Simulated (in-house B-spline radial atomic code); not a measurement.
# Rg⁴⁸⁺: binding energies from hole states

How tightly is each shell of Rg⁴⁸⁺ bound, and how much do the other electrons relax when one leaves?

The numbers are computed with in-house B-spline radial atomic code version 1 (Dirac-Hartree-Fock, average of configuration, Fermi nucleus, basis-set limit), except any that are marked as measured or tabulated.

### Step 1. Starting point

| Property | Result |
| --- | --- |
| element | roentgenium (Z = 111) |
| charge | +48 |
| electrons | 63 |
| configuration | [Kr] 4d10 4f14 5s2 5p1 |
| Hamiltonian | Dirac-Coulomb |
| nucleus | Fermi, rms radius 6.052 fm |

The outer shells:

[Kr] 4d10 4f14 5s2 5p1
```
[Kr] core
4d [↑↓][↑↓][↑↓][↑↓][↑↓]
4f [↑↓][↑↓][↑↓][↑↓][↑↓][↑↓][↑↓]
5s [↑↓]
5p [↑ ][  ][  ]
```

The boxes draw the filling by Hund's rule, which heavy ions in jj coupling don't follow; these runs average over all states of the configuration.

The configuration is taken from the isoelectronic series, and need not be the lowest at this charge.

Input settings:

```ini
Z = 111
electrons = 63.0
configuration = [Kr] 4d10 4f14 5s2 5p1
hamiltonian = dirac
method = hf
spin_polarised = False
nucleus = fermi
rms_radius = 6.0522139476378785
mass_number = 282
atomic_mass = 282.169343
speed_of_light = 137.035999084
```

The reference is known from an earlier run: -44853.760346 hartree in all. Up to eight levels, counted from the top:

```
orbital  occupation  energy (eV)  <r> (bohr)
  4p3/2           4     -3776.41      0.2656
  4d3/2           4     -3399.37      0.2559
  4d5/2           6     -3275.50      0.2664
  4f5/2           6     -2789.45      0.2437
  4f7/2           8     -2752.74      0.2486
  5s1/2           2     -2379.11      0.4289
  5p1/2    0.333333     -2272.33      0.4312
  5p3/2    0.666667     -2011.31      0.4878
```

### Step 2. The 3p3/2 hole

In configurations, a minus sign after the shell means j = l − 1/2 and a plus sign j = l + 1/2; the count of electrons follows.

Changes to the settings of step 1:

```diff
@@ -1,4 +1,4 @@
 Z = 111
-electrons = 63.0
-configuration = [Kr] 4d10 4f14 5s2 5p1
+electrons = 62.0
+configuration = 1s2 2s2 2p6 3s2 3p-2 3p+3 3d10 4s2 4p6 4d10 4f14 5s2 5p1
 hamiltonian = dirac
```

Main fields of the result record, rounded:

```text
status: converged
iterations: 9
energy [hartree]: {"total": -44517.9334, "kinetic": 63392.0150937, "nuclear": -118248.557624, "coulomb": 10908.7563709, "exact_exchange": -570.147240196}
breit [hartree]: {"gaunt": 83.27127, "retardation": -8.314212, "frequency_dependence": -2.31067}
qed [hartree]: {"uehling": -28.97177, "wichmann_kroll": 1.820687}
recoil [hartree]: 0.0433244
orbitals [hartree, bohr; first row names the columns]:
  - ["name", "occ", "eps", "<r>"]
  - ["1s1/2", 2.0, -6980.6452, 0.0099933]
  - ["2s1/2", 2.0, -1482.0853, 0.040949]
  - ["2p1/2", 2.0, -1443.6565, 0.031895]
  - ["2p3/2", 4.0, -1063.8962, 0.045075]
  - ["3s1/2", 2.0, -452.99601, 0.108]
  - ["3p1/2", 2.0, -435.16361, 0.099972]
  - ["3p3/2", 3.0, -342.19048, 0.12336]
  - ["3d3/2", 4.0, -314.31939, 0.10493]
  - ["3d5/2", 6.0, -297.98374, 0.11122]
  - ["4s1/2", 2.0, -178.98886, 0.22928]
  - ["4p1/2", 2.0, -170.06401, 0.22478]
  - ["4p3/2", 4.0, -142.33197, 0.26347]
  - ["4d3/2", 4.0, -128.66182, 0.25357]
  - ["4d5/2", 6.0, -123.99216, 0.26397]
  - ["4f5/2", 6.0, -106.35951, 0.24044]
  - ["4f7/2", 8.0, -104.91035, 0.24535]
  - ["5s1/2", 2.0, -89.966142, 0.42507]
  - ["5p1/2", 0.33333, -86.055583, 0.42692]
  - ["5p3/2", 0.66667, -76.205304, 0.48273]
sum_r [bohr^k]: {"-1": 1066.113, "1": 11.49887, "2": 3.17616}
energy_minus_base [hartree]: 335.826946
```

Run time: 1.3 s. Hardware: 1 thread, shared host.

energy_minus_base is the energy less that of the reference run.

Radial density 4πr²n(r) and radial functions P(r) = rR(r):

```
r (bohr)      4πr²n    3p3/2    5p3/2
 0.00104      72.40   0.0251   0.0087
 0.00153      103.6   0.0494   0.0171
 0.00226      140.5   0.0966   0.0335
 0.00334      176.0   0.1856   0.0643
 0.00493      197.8   0.3452   0.1193
 0.00727      194.4   0.6130   0.2110
  0.0107      172.4   1.0145   0.3467
  0.0158      167.1   1.5146   0.5097
  0.0234      201.8   1.8896   0.6122
  0.0345      218.2   1.6472   0.4714
  0.0509      185.5   0.2929  -0.0650
  0.0751      207.1  -1.8475  -0.7258
   0.111      195.2  -3.1041  -0.5875
   0.164      145.9  -2.2577   0.6586
   0.241      160.4  -0.7452   0.9888
   0.356      65.80  -0.0934  -0.8557
   0.526      11.40  -0.0045  -1.7483
   0.776     0.5323  -0.0002  -0.6081
    1.14   0.001555   0.0000  -0.0411
    1.69  4.491e-08   0.0000  -0.0003
```

On the record's full grid the radial density has clear maxima near r = 0.0060, 0.035, 0.091, 0.20 bohr.

X-ray form factor of the spherical density:

```
sinθ/λ (1/Å)  f (electrons)
           0         62.000
         0.1         61.767
         0.2         61.075
         0.3         59.951
         0.4         58.433
         0.6         54.431
         0.8         49.559
           1         44.322
         1.4         34.344
         1.8         26.440
         2.5         18.110
           4         11.801
           6          7.243
```

### Step 3. The 3d3/2 hole

Changes to the settings of step 2:

```diff
@@ -2,3 +2,3 @@
 electrons = 62.0
-configuration = 1s2 2s2 2p6 3s2 3p-2 3p+3 3d10 4s2 4p6 4d10 4f14 5s2 5p1
+configuration = 1s2 2s2 2p6 3s2 3p6 3d-3 3d+6 4s2 4p6 4d10 4f14 5s2 5p1
 hamiltonian = dirac
```

From the record:

```text
status: converged
iterations: 9
energy [hartree]: {"total": -44546.3203084, "kinetic": 63426.5741047, "nuclear": -118292.508332, "coulomb": 10890.5310589, "exact_exchange": -570.917140355}
breit [hartree]: {"gaunt": 83.47681, "retardation": -8.386984, "frequency_dependence": -2.434181}
qed [hartree]: {"uehling": -28.97404, "wichmann_kroll": 1.821119}
recoil [hartree]: 0.04370507
orbitals [hartree, bohr; first row names the columns]:
  - ["name", "occ", "eps", "<r>"]
  - ["1s1/2", 2.0, -6980.5545, 0.009994]
  - ["2s1/2", 2.0, -1482.9531, 0.04095]
  - ["2p1/2", 2.0, -1444.0466, 0.031896]
  - ["2p3/2", 4.0, -1065.012, 0.045044]
  - ["3s1/2", 2.0, -453.9224, 0.10795]
  - ["3p1/2", 2.0, -435.22063, 0.099932]
  - ["3p3/2", 4.0, -342.56248, 0.12293]
  - ["3d3/2", 3.0, -314.90966, 0.10527]
  - ["3d5/2", 6.0, -298.86908, 0.11109]
  - ["4s1/2", 2.0, -179.11194, 0.22913]
  - ["4p1/2", 2.0, -170.1216, 0.22469]
  - ["4p3/2", 4.0, -142.47832, 0.26356]
  - ["4d3/2", 4.0, -128.66682, 0.25312]
  - ["4d5/2", 6.0, -124.11014, 0.2637]
  - ["4f5/2", 6.0, -106.29156, 0.24056]
  - ["4f7/2", 8.0, -105.00981, 0.24497]
  - ["5s1/2", 2.0, -90.002918, 0.42491]
  - ["5p1/2", 0.33333, -86.077518, 0.42681]
  - ["5p3/2", 0.66667, -76.253681, 0.48244]
sum_r [bohr^k]: {"-1": 1066.509, "1": 11.50907, "2": 3.176756}
energy_minus_base [hartree]: 307.440037
```

It took 1.3 s on 1 thread, shared host.

### Step 4. The 3d5/2 hole

Changes to the settings of step 3:

```diff
@@ -2,3 +2,3 @@
 electrons = 62.0
-configuration = 1s2 2s2 2p6 3s2 3p6 3d-3 3d+6 4s2 4p6 4d10 4f14 5s2 5p1
+configuration = 1s2 2s2 2p6 3s2 3p6 3d-4 3d+5 4s2 4p6 4d10 4f14 5s2 5p1
 hamiltonian = dirac
```

From the record:

```text
status: converged
iterations: 9
energy [hartree]: {"total": -44562.2236123, "kinetic": 63475.5978717, "nuclear": -118366.602947, "coulomb": 10900.1932952, "exact_exchange": -571.411832685}
breit [hartree]: {"gaunt": 83.70323, "retardation": -8.391039, "frequency_dependence": -2.422689}
qed [hartree]: {"uehling": -28.97215, "wichmann_kroll": 1.82101}
recoil [hartree]: 0.04365929
orbitals [hartree, bohr; first row names the columns]:
  - ["name", "occ", "eps", "<r>"]
  - ["1s1/2", 2.0, -6979.8724, 0.009994]
  - ["2s1/2", 2.0, -1482.4111, 0.040954]
  - ["2p1/2", 2.0, -1443.6972, 0.031908]
  - ["2p3/2", 4.0, -1064.2946, 0.045043]
  - ["3s1/2", 2.0, -453.7429, 0.10798]
  - ["3p1/2", 2.0, -435.62996, 0.099942]
  - ["3p3/2", 4.0, -342.18715, 0.12299]
  - ["3d3/2", 4.0, -314.82984, 0.10484]
  - ["3d5/2", 5.0, -298.62278, 0.11162]
  - ["4s1/2", 2.0, -179.07552, 0.22918]
  - ["4p1/2", 2.0, -170.13217, 0.22469]
  - ["4p3/2", 4.0, -142.43076, 0.26364]
  - ["4d3/2", 4.0, -128.73645, 0.25342]
  - ["4d5/2", 6.0, -124.01665, 0.26346]
  - ["4f5/2", 6.0, -106.40934, 0.24024]
  - ["4f7/2", 8.0, -104.90442, 0.24531]
  - ["5s1/2", 2.0, -89.991115, 0.42497]
  - ["5p1/2", 0.33333, -86.076126, 0.42683]
  - ["5p3/2", 0.66667, -76.237464, 0.48254]
sum_r [bohr^k]: {"-1": 1067.176, "1": 11.50574, "2": 3.176818}
energy_minus_base [hartree]: 291.536733
```

Wall time 1.3 s (1 thread, shared host).

### Step 5. The 4s hole

Changes to the settings of step 4:

```diff
@@ -2,3 +2,3 @@
 electrons = 62.0
-configuration = 1s2 2s2 2p6 3s2 3p6 3d-4 3d+5 4s2 4p6 4d10 4f14 5s2 5p1
+configuration = 1s2 2s2 2p6 3s2 3p6 3d10 4s1 4p6 4d10 4f14 5s2 5p1
 hamiltonian = dirac
```

From the record:

```text
status: converged
iterations: 9
energy [hartree]: {"total": -44678.9100464, "kinetic": 63468.2130492, "nuclear": -118565.864173, "coulomb": 10994.0023169, "exact_exchange": -575.261239289}
breit [hartree]: {"gaunt": 83.94985, "retardation": -8.437983, "frequency_dependence": -2.437339}
qed [hartree]: {"uehling": -28.81221, "wichmann_kroll": 1.811872}
recoil [hartree]: 0.04314646
orbitals [hartree, bohr; first row names the columns]:
  - ["name", "occ", "eps", "<r>"]
  - ["1s1/2", 2.0, -6976.8218, 0.0099937]
  - ["2s1/2", 2.0, -1478.8723, 0.040964]
  - ["2p1/2", 2.0, -1440.2107, 0.031907]
  - ["2p3/2", 4.0, -1060.9847, 0.045063]
  - ["3s1/2", 2.0, -451.45546, 0.10825]
  - ["3p1/2", 2.0, -433.14657, 0.10016]
  - ["3p3/2", 4.0, -340.46111, 0.12327]
  - ["3d3/2", 4.0, -312.34062, 0.10521]
  - ["3d5/2", 6.0, -296.34156, 0.11154]
  - ["4s1/2", 1.0, -178.54554, 0.23045]
  - ["4p1/2", 2.0, -169.11522, 0.2255]
  - ["4p3/2", 4.0, -141.68751, 0.26472]
  - ["4d3/2", 4.0, -128.07956, 0.25462]
  - ["4d5/2", 6.0, -123.47065, 0.26501]
  - ["4f5/2", 6.0, -105.82072, 0.24191]
  - ["4f7/2", 8.0, -104.44587, 0.24667]
  - ["5s1/2", 2.0, -89.737422, 0.42548]
  - ["5p1/2", 0.33333, -85.867392, 0.42779]
  - ["5p3/2", 0.66667, -76.055133, 0.48353]
sum_r [bohr^k]: {"-1": 1068.966, "1": 11.43547, "2": 3.15804}
energy_minus_base [hartree]: 174.850299
```

It took 1.3 s on 1 thread, shared host.

### Step 6. The 4p1/2 hole

Changes to the settings of step 5:

```diff
@@ -2,3 +2,3 @@
 electrons = 62.0
-configuration = 1s2 2s2 2p6 3s2 3p6 3d10 4s1 4p6 4d10 4f14 5s2 5p1
+configuration = 1s2 2s2 2p6 3s2 3p6 3d10 4s2 4p-1 4p+4 4d10 4f14 5s2 5p1
 hamiltonian = dirac
```

From the record:

```text
status: converged
iterations: 9
energy [hartree]: {"total": -44687.9555986, "kinetic": 63479.9124767, "nuclear": -118581.968751, "coulomb": 10989.872408, "exact_exchange": -575.771732099}
breit [hartree]: {"gaunt": 83.76482, "retardation": -8.43066, "frequency_dependence": -2.44996}
qed [hartree]: {"uehling": -28.91561, "wichmann_kroll": 1.816867}
recoil [hartree]: 0.04365263
orbitals [hartree, bohr; first row names the columns]:
  - ["name", "occ", "eps", "<r>"]
  - ["1s1/2", 2.0, -6977.2942, 0.0099933]
  - ["2s1/2", 2.0, -1479.1464, 0.040957]
  - ["2p1/2", 2.0, -1440.2713, 0.031911]
  - ["2p3/2", 4.0, -1061.1629, 0.045061]
  - ["3s1/2", 2.0, -451.67004, 0.10815]
  - ["3p1/2", 2.0, -433.0742, 0.10024]
  - ["3p3/2", 4.0, -340.56372, 0.12327]
  - ["3d3/2", 4.0, -312.37888, 0.10519]
  - ["3d5/2", 6.0, -296.42597, 0.11153]
  - ["4s1/2", 2.0, -178.14423, 0.22989]
  - ["4p1/2", 1.0, -169.5767, 0.22518]
  - ["4p3/2", 4.0, -141.91199, 0.2645]
  - ["4d3/2", 4.0, -127.88896, 0.25478]
  - ["4d5/2", 6.0, -123.56242, 0.26489]
  - ["4f5/2", 6.0, -105.76993, 0.24188]
  - ["4f7/2", 8.0, -104.49759, 0.2466]
  - ["5s1/2", 2.0, -89.79808, 0.42577]
  - ["5p1/2", 0.33333, -85.809865, 0.42836]
  - ["5p3/2", 0.66667, -76.082246, 0.48345]
sum_r [bohr^k]: {"-1": 1069.115, "1": 11.43788, "2": 3.158505}
energy_minus_base [hartree]: 165.804747
```

Run time: 1.2 s. Hardware: 1 thread, shared host.

### Step 7. The 4p3/2 hole

Changes to the settings of step 6:

```diff
@@ -2,3 +2,3 @@
 electrons = 62.0
-configuration = 1s2 2s2 2p6 3s2 3p6 3d10 4s2 4p-1 4p+4 4d10 4f14 5s2 5p1
+configuration = 1s2 2s2 2p6 3s2 3p6 3d10 4s2 4p-2 4p+3 4d10 4f14 5s2 5p1
 hamiltonian = dirac
```

From the record:

```text
status: converged
iterations: 9
energy [hartree]: {"total": -44715.1189203, "kinetic": 63602.8788323, "nuclear": -118753.342991, "coulomb": 11012.448794, "exact_exchange": -577.10355557}
breit [hartree]: {"gaunt": 84.02618, "retardation": -8.434699, "frequency_dependence": -2.394458}
qed [hartree]: {"uehling": -28.96111, "wichmann_kroll": 1.820228}
recoil [hartree]: 0.04326987
orbitals [hartree, bohr; first row names the columns]:
  - ["name", "occ", "eps", "<r>"]
  - ["1s1/2", 2.0, -6976.1947, 0.0099937]
  - ["2s1/2", 2.0, -1478.5103, 0.040961]
  - ["2p1/2", 2.0, -1439.7614, 0.031908]
  - ["2p3/2", 4.0, -1060.5187, 0.045068]
  - ["3s1/2", 2.0, -451.1886, 0.10819]
  - ["3p1/2", 2.0, -432.78493, 0.10017]
  - ["3p3/2", 4.0, -340.06341, 0.12342]
  - ["3d3/2", 4.0, -311.97051, 0.10523]
  - ["3d5/2", 6.0, -295.96037, 0.11157]
  - ["4s1/2", 2.0, -177.95291, 0.2299]
  - ["4p1/2", 2.0, -169.14623, 0.22558]
  - ["4p3/2", 3.0, -141.77184, 0.26453]
  - ["4d3/2", 4.0, -127.94863, 0.25481]
  - ["4d5/2", 6.0, -123.21833, 0.26522]
  - ["4f5/2", 6.0, -105.63221, 0.24227]
  - ["4f7/2", 8.0, -104.2235, 0.24701]
  - ["5s1/2", 2.0, -89.725401, 0.42617]
  - ["5p1/2", 0.33333, -85.816117, 0.42809]
  - ["5p3/2", 0.66667, -75.998188, 0.48408]
sum_r [bohr^k]: {"-1": 1070.66, "1": 11.40931, "2": 3.14339}
energy_minus_base [hartree]: 138.641425
```

It took 1.3 s on 1 thread, shared host.

### Step 8. Binding energies

| hole | ΔSCF (eV) | −ε of the parent (eV) | −ε less ΔSCF (eV) |
| --- | --- | --- | --- |
| 3p3/2 | 9138.32 | 9157.43 | 19.11 |
| 3d3/2 | 8365.87 | 8388.95 | 23.08 |
| 3d5/2 | 7933.12 | 7954.57 | 21.45 |
| 4s | 4757.92 | 4763.26 | 5.34 |
| 4p1/2 | 4511.78 | 4517.56 | 5.78 |
| 4p3/2 | 3772.63 | 3776.41 | 3.78 |

Koopmans' values overshoot, as they freeze the orbitals; relaxation lowers the cost by 19.1 eV for 3p3/2 and 3.78 eV for 4p3/2. The spin-orbit splitting of the 3d hole is 432.75 eV. Two partly filled shells share a symmetry and can mix in the average, which may lower the energy, in these hole states: 3p3/2; 4p1/2; 4p3/2. Values are for the free ion, measured from the vacuum level.
